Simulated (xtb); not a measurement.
**CH2GaNO (SMILES [H][Ga]([H])[N]=C=O) at GFN2-xTB**

Wanted: an optimisation with harmonic vibrations of CH2GaNO. 

Program for the calculation: xtb 6.7.1.

17 further runs of the same task are left out: 17 set aside as unsound or not needed.

## Step 1: The system as given

The species is CH2GaNO (6 atoms), meant as a singlet with charge 0. SMILES: `[H][Ga]([H])[N]=C=O`. Geometry: a GFN2-xTB relaxation, a rough one for these elements and not checked as a minimum. The run starts from this shape.

Bond lengths: Ga1–N4 1.821 Å, N4–C5 1.197 Å, C5–O6 1.155 Å, Ga1–H2 1.546 Å, Ga1–H3 1.545 Å. Angles: Ga1–N4–C5 178.4°, N4–C5–O6 179.9°, H2–Ga1–N4 116.8°, H3–Ga1–N4 116.6°, H2–Ga1–H3 126.6°.

## Step 2: An optimisation with harmonic vibrations at GFN2-xTB

Contents of mol.xyz:

```xyz
6
CH2GaNO
Ga     0.63405     1.10068    -0.00071
H      2.17611     1.00717     0.04814
H     -0.21039     2.39453    -0.03198
N     -0.28278    -0.47223    -0.02141
C     -0.87297    -1.51343    -0.00483
O     -1.44402    -2.51673     0.01078
```

Launch:

```
$ xtb mol.xyz --gfn 2 --ohess vtight > out.txt 2> xtb.err
```

The program printed:

```text
* xtb version 6.7.1
   ID    Z sym.   atoms
    1   31 Ga     1
    2    1 H      2, 3
    3    7 N      4
    4    6 C      5
    5    8 O      6

           -------------------------------------------------
          |                Calculation Setup                |
           -------------------------------------------------

          program call               : xtb mol.xyz --gfn 2 --ohess vtight
          coordinate file            : mol.xyz
          omp threads                :                     1

           -------------------------------------------------
          |                 G F N 2 - x T B                 |
           -------------------------------------------------

      * Hamiltonian:
        H0-scaling (s, p, d)           1.850000    2.230000    2.230000
        zeta-weighting                 0.500000
      * Dispersion:
        s8                             2.700000
        a1                             0.520000
        a2                             5.000000
        s9                             5.000000
      * Repulsion:
        kExp                           1.500000    1.000000
        rExp                           1.000000
      * Coulomb:
        alpha                          2.000000
        third order                    shell-resolved
        anisotropic                    true
        a3                             3.000000
        a5                             4.000000
        cn-shift                       1.200000
        cn-exp                         4.000000
        max-rad                        5.000000

          ...................................................
          :                      SETUP                      :
          :.................................................:
          :  # basis functions                  24          :
          :  # atomic orbitals                  23          :
          :  # shells                           11          :
          :  # electrons                        20          :
          :  max. iterations                   250          :
          :  Hamiltonian                  GFN2-xTB          :
          :  restarted?                      false          :
          :  GBSA solvation                  false          :
          :  PC potential                    false          :
          :  electronic temp.          300.0000000     K    :
          :  accuracy                    1.0000000          :
          :  -> integral cutoff          0.2500000E+02      :
          :  -> integral neglect         0.1000000E-07      :
          :  -> SCF convergence          0.1000000E-05 Eh   :
          :  -> wf. convergence          0.1000000E-03 e    :
          :  Broyden damping             0.4000000          :
          :  net charge                          0          :
          :  unpaired electrons                  0          :
          ...................................................

 iter      E             dE          RMSdq      gap      omega  full diag
   1    -11.4712548 -0.114713E+02  0.236E+01    4.28       0.0  T
   2    -11.5022579 -0.310031E-01  0.126E+01    4.90       1.0  T
   3    -11.4987685  0.348942E-02  0.315E+00    5.14       1.0  T
[... 7 lines of this table left out ...]
  11    -11.5053999 -0.152131E-09  0.773E-05    5.20     527.8  T

   *** convergence criteria satisfied after 11 iterations ***

         #    Occupation            Energy/Eh            Energy/eV
      -------------------------------------------------------------
         1        2.0000           -0.7499721             -20.4078
       ...           ...                  ...                  ...
         4        2.0000           -0.5841776             -15.8963
         5        2.0000           -0.5840276             -15.8922
         6        2.0000           -0.5783345             -15.7373
[... 8 lines of this table left out ...]
        15                         -0.1213864              -3.3031
       ...                                ...                  ...
        23                          1.3145801              35.7715
      -------------------------------------------------------------
                  HL-Gap            0.1912143 Eh            5.2032 eV
             Fermi-level           -0.3460239 Eh           -9.4158 eV

 SCC (total)                   0 d,  0 h,  0 min,  0.005 sec
 SCC setup                      ...        0 min,  0.000 sec (  1.826%)
 Dispersion                     ...        0 min,  0.000 sec (  0.750%)
 classical contributions        ...        0 min,  0.000 sec (  0.320%)
 integral evaluation            ...        0 min,  0.001 sec ( 15.509%)
 iterations                     ...        0 min,  0.002 sec ( 51.842%)
 molecular gradient             ...        0 min,  0.001 sec ( 25.665%)
 printout                       ...        0 min,  0.000 sec (  3.768%)

[... 3 lines left out ...]
         :: total energy             -11.361953303784 Eh    ::
[... 39 lines left out ...]
          :   energy convergence         0.1000000E-06 Eh   :
          :   grad. convergence          0.2000000E-03 Eh/α :
[... 26 lines left out ...]
 * total energy  :   -11.3619533 Eh     change       -0.2762235E-11 Eh
[... 17 lines left out ...]
 * total energy  :   -11.3619246 Eh     change        0.2869775E-04 Eh
[... 16 lines left out ...]
 * total energy  :   -11.3619509 Eh     change       -0.2626046E-04 Eh
[... 16 lines left out ...]
 * total energy  :   -11.3619535 Eh     change       -0.2681607E-05 Eh
[... 15 lines left out ...]
 * total energy  :   -11.3619545 Eh     change       -0.9895632E-06 Eh
[... 15 lines left out ...]
 * total energy  :   -11.3619547 Eh     change       -0.2001270E-06 Eh
[... 16 lines left out ...]
 * total energy  :   -11.3619556 Eh     change       -0.8569763E-06 Eh
[... 15 lines left out ...]
 * total energy  :   -11.3619561 Eh     change       -0.4765290E-06 Eh
[... 15 lines left out ...]
 * total energy  :   -11.3619563 Eh     change       -0.2420734E-06 Eh
[... 16 lines left out ...]
 * total energy  :   -11.3619565 Eh     change       -0.1577788E-06 Eh
[... 15 lines left out ...]
 * total energy  :   -11.3619566 Eh     change       -0.1361830E-06 Eh
[... 15 lines left out ...]
 * total energy  :   -11.3619567 Eh     change       -0.1267433E-06 Eh
[... 15 lines left out ...]
 * total energy  :   -11.3619569 Eh     change       -0.1194272E-06 Eh
[... 15 lines left out ...]
 * total energy  :   -11.3619570 Eh     change       -0.1250420E-06 Eh
[... 15 lines left out ...]
 * total energy  :   -11.3619571 Eh     change       -0.1494537E-06 Eh
[... 15 lines left out ...]
 * total energy  :   -11.3619573 Eh     change       -0.1713994E-06 Eh
[... 15 lines left out ...]
 * total energy  :   -11.3619575 Eh     change       -0.1543031E-06 Eh
[... 15 lines left out ...]
 * total energy  :   -11.3619576 Eh     change       -0.1163475E-06 Eh
[... 15 lines left out ...]
 * total energy  :   -11.3619577 Eh     change       -0.8057252E-07 Eh
[... 4 lines left out ...]
   *** GEOMETRY OPTIMIZATION CONVERGED AFTER 19 ITERATIONS ***
[... 2 lines left out ...]
 total energy gain   :        -0.0000043 Eh       -0.0027 kcal/mol
[... 15 lines left out ...]
 final structure:
[... 28 lines left out ...]
          |                Final Singlepoint                |
[... 18 lines left out ...]
          :  -> SCF convergence          0.1000000E-05 Eh   :
          :  -> wf. convergence          0.1000000E-03 e    :
[... 10 lines left out ...]
   *** convergence criteria satisfied after 3 iterations ***
[... 28 lines left out ...]
         :: total energy             -11.361957650630 Eh    ::
[... 74 lines left out ...]
Topologies differ in total number of bonds
Writing topology from bond orders to xtbtopo.mol

molecular dipole:
                 x           y           z       tot (Debye)
 q only:        0.479       0.853       0.008
   full:        0.527       0.938       0.005       2.734
molecular quadrupole (traceless):
                xx          xy          yy          xz          yz          zz
 q only:        0.347      -2.245      -2.395      -0.029      -0.025       2.048
  q+dip:        0.779      -2.373      -2.121       0.002      -0.043       1.342
   full:       -1.194      -3.024      -4.895      -0.202      -0.025       6.089

           -------------------------------------------------
          |                Geometry Summary                 |
           -------------------------------------------------

      molecular mass/u    :      113.7557916
   center of mass at/Å    :        0.0747953       0.1333153      -0.0006635
  moments of inertia/u·Å² :        0.3842068E+01   0.2932951E+03   0.2971352E+03
rotational constants/cm⁻¹ :        0.4387645E+01   0.5747668E-01   0.5673389E-01

 * 5 selected distances

     #   Z          #   Z                                           value/Å
     1  31 Ga       2   1 H                                       1.5454350
     1  31 Ga       3   1 H                                       1.5453995
     1  31 Ga       4   7 N                                       1.8210972 (max)
     4   7 N        5   6 C                                       1.1966358
     5   6 C        6   8 O                                       1.1545740 (min)

 * 4 distinct bonds (by element types)

   Z      Z             #   av. dist./Å        max./Å        min./Å
   6 C    7 N           1     1.1966358     1.1966358     1.1966358
   6 C    8 O           1     1.1545740     1.1545740     1.1545740
   1 H   31 Ga          2     1.5454172     1.5454350     1.5453995
   7 N   31 Ga          1     1.8210972     1.8210972     1.8210972

           -------------------------------------------------
          |               Frequency Printout                |
           -------------------------------------------------
 projected vibrational frequencies (cm⁻¹)
eigval :       -0.00    -0.00    -0.00     0.00     0.00     0.00
eigval :       70.45    88.36   387.98   406.29   414.60   519.71
eigval :      527.82   673.51  1451.55  1724.05  1726.90  2466.85
 reduced masses (amu)
   1: 17.44   2: 12.60   3: 53.33   4: 59.04   5: 48.59   6: 15.54   7: 15.64   8: 16.43
Molecule has the following symmetry elements: (C2) 2*(sigma)
It seems to be the C2v point group
   9: 34.57  10:  4.20  11:  4.51  12: 12.80  13: 12.84  14:  2.03  15: 14.93  16:  1.37
  17:  2.54  18: 12.86
 IR intensities (km·mol⁻¹)
   1:  0.71   2:  0.01   3:  0.13   4:  0.23   5:  0.22   6:  0.84   7:  2.91   8:  2.01
   9: 73.97  10:123.42  11:194.69  12: 33.02  13: 41.78  14:261.92  15: 17.80  16: 37.37
  17:719.16  18:******
 Raman intensities (Ä⁴*amu⁻¹)
   1:  0.00   2:  0.00   3:  0.00   4:  0.00   5:  0.00   6:  0.00   7:  0.00   8:  0.00
   9:  0.00  10:  0.00  11:  0.00  12:  0.00  13:  0.00  14:  0.00  15:  0.00  16:  0.00
  17:  0.00  18:  0.00
 output can be read by thermo (or use thermo option).
 writing <g98.out> molden fake output.
 recommended (thermochemical) frequency scaling factor: 1.0
           -------------------------------------------------
          |             Thermodynamic Functions             |
           -------------------------------------------------

c2v symmetry found (for desy threshold:  0.10E+00) used in thermo

          ...................................................
          :                      SETUP                      :
          :.................................................:
          :  # frequencies                          12      :
          :  # imaginary freq.                       0      :
          :  linear?                             false      :
          :  only rotor calc.                    false      :
          :  symmetry                              c2v      :
          :  rotational number                       2      :
          :  scaling factor                  1.0000000      :
          :  rotor cutoff                   50.0000000 cm⁻¹ :
          :  imag. cutoff                  -20.0000000 cm⁻¹ :
          :.................................................:

    mode    ω/cm⁻¹     T·S(HO)/kcal·mol⁻¹    T·S(FR)/kcal·mol⁻¹   T·S(vib)
   ------------------------------------------------------------------------
       1     70.45    -1.23457 ( 79.76%)    -0.95462 ( 20.24%)    -1.17792
       2     88.36    -1.10198 ( 90.70%)    -0.88759 (  9.30%)    -1.08204
   ------------------------------------------------------------------------

   temp. (K)  partition function   enthalpy   heat capacity  entropy
                                   cal/mol     cal/K/mol   cal/K/mol   J/K/mol
 298.15  VIB   19.6                 1893.735     11.462     12.004
         ROT  0.221E+05              888.752      2.981     22.860
         INT  0.432E+06             2782.487     14.443     34.865
         TR   0.117E+28             1481.254      4.968     40.084
         TOT                        4263.7410    19.4114    74.9486   313.5849

       T/K    H(0)-H(T)+PV         H(T)/Eh          T*S/Eh         G(T)/Eh
   ------------------------------------------------------------------------
    298.15    0.679470E-02    0.306200E-01    0.356105E-01   -0.499053E-02
   ------------------------------------------------------------------------

         :::::::::::::::::::::::::::::::::::::::::::::::::::::
         ::                  THERMODYNAMIC                  ::
         :::::::::::::::::::::::::::::::::::::::::::::::::::::
         :: total free energy         -11.366948183805 Eh   ::
         ::.................................................::
         :: total energy              -11.361957650630 Eh   ::
         :: zero point energy           0.023825259775 Eh   ::
         :: G(RRHO) w/o ZPVE           -0.028815792949 Eh   ::
         :: G(RRHO) contrib.           -0.004990533174 Eh   ::
         :::::::::::::::::::::::::::::::::::::::::::::::::::::

optimized geometry written to: xtbopt.xyz

           -------------------------------------------------
          | TOTAL ENERGY              -11.361957650630 Eh   |
          | TOTAL ENTHALPY            -11.331337687148 Eh   |
          | TOTAL FREE ENERGY         -11.366948183805 Eh   |
          | GRADIENT NORM               0.000146545683 Eh/α |
          | HOMO-LUMO GAP               5.203889508855 eV   |
           -------------------------------------------------

------------------------------------------------------------------------
------------------------------------------------------------------------
 total:
 * wall-time:     0 d,  0 h,  0 min,  0.256 sec
 *  cpu-time:     0 d,  0 h,  0 min,  0.256 sec
 * ratio c/w:     1.000 speedup
 SCF:
 * wall-time:     0 d,  0 h,  0 min,  0.005 sec
 *  cpu-time:     0 d,  0 h,  0 min,  0.005 sec
 * ratio c/w:     1.000 speedup
 ANC optimizer:
 * wall-time:     0 d,  0 h,  0 min,  0.068 sec
 *  cpu-time:     0 d,  0 h,  0 min,  0.068 sec
 * ratio c/w:     0.999 speedup
 analytical hessian:
 * wall-time:     0 d,  0 h,  0 min,  0.171 sec
 *  cpu-time:     0 d,  0 h,  0 min,  0.171 sec
 * ratio c/w:     1.000 speedup
```

Standard error:

```text
normal termination of xtb
```

It also wrote vibspectrum:

```text
$vibrational spectrum
#  mode     symmetry     wave number   IR intensity    selection rules
#                         cm**(-1)      (km*mol⁻¹)        IR
     1                      -0.00         0.00000          -
     2                      -0.00         0.00000          -
     3                      -0.00         0.00000          -
     4                       0.00         0.00000          -
     5                       0.00         0.00000          -
     6                       0.00         0.00000          -
     7        a             70.45         2.91460         YES
     8        a             88.36         2.01379         YES
     9        a            387.98        73.96537         YES
    10        a            406.29       123.42343         YES
    11        a            414.60       194.68700         YES
    12        a            519.71        33.01645         YES
    13        a            527.82        41.78092         YES
    14        a            673.51       261.92372         YES
    15        a           1451.55        17.80078         YES
    16        a           1724.05        37.36598         YES
    17        a           1726.90       719.16023         YES
    18        a           2466.85      1785.11737         YES
$end
```

It also wrote xtbopt.xyz:

```text
6
 energy: -11.361957650630 gnorm: 0.000146546863 xtb: 6.7.1
Ga           0.62179626140170        1.10757746762146        0.00804439907984
H            2.16473427295240        1.03692762527944        0.06019579356379
H           -0.24043214268982        2.38976640006317       -0.02046434306097
N           -0.27058631550333       -0.47975216960255       -0.01274571670233
C           -0.85545779124823       -1.52371258375453       -0.01573030980961
O           -1.42005428500005       -2.53081673962448       -0.01930982305326
```

Run time: 0.29 s. Hardware: 1 thread of Intel Xeon Platinum 8259CL at 2.50GHz (Skylake/Cascade Lake), shared host.

## Step 3: Outcome

Level: GFN2-xTB.

| quantity | value |
| --- | --- |
| total energy at the end | -11.36196 Eh |
| dipole moment | 2.73 D |
| HOMO energy | -12.02 eV |
| LUMO energy | -6.81 eV |
| HOMO–LUMO gap | 5.20 eV |
| dispersion energy | -7.29 kJ/mol |
| mean polarisability (D4 model) | 60.0 bohr³ |
| lowest harmonic wavenumber | 70 cm⁻¹ |
| highest harmonic wavenumber | 2467 cm⁻¹ |
| zero-point energy | 62.6 kJ/mol |

What this shows: At the final geometry: Bond lengths: Ga1–N4 1.821 Å, N4–C5 1.197 Å, C5–O6 1.155 Å, Ga1–H2 1.545 Å, Ga1–H3 1.545 Å. Angles: Ga1–N4–C5 179.5°, N4–C5–O6 180.0°, H2–Ga1–N4 116.7°, H3–Ga1–N4 116.7°, H2–Ga1–H3 126.6°. All 12 modes are real, so the shape is a minimum at this level.
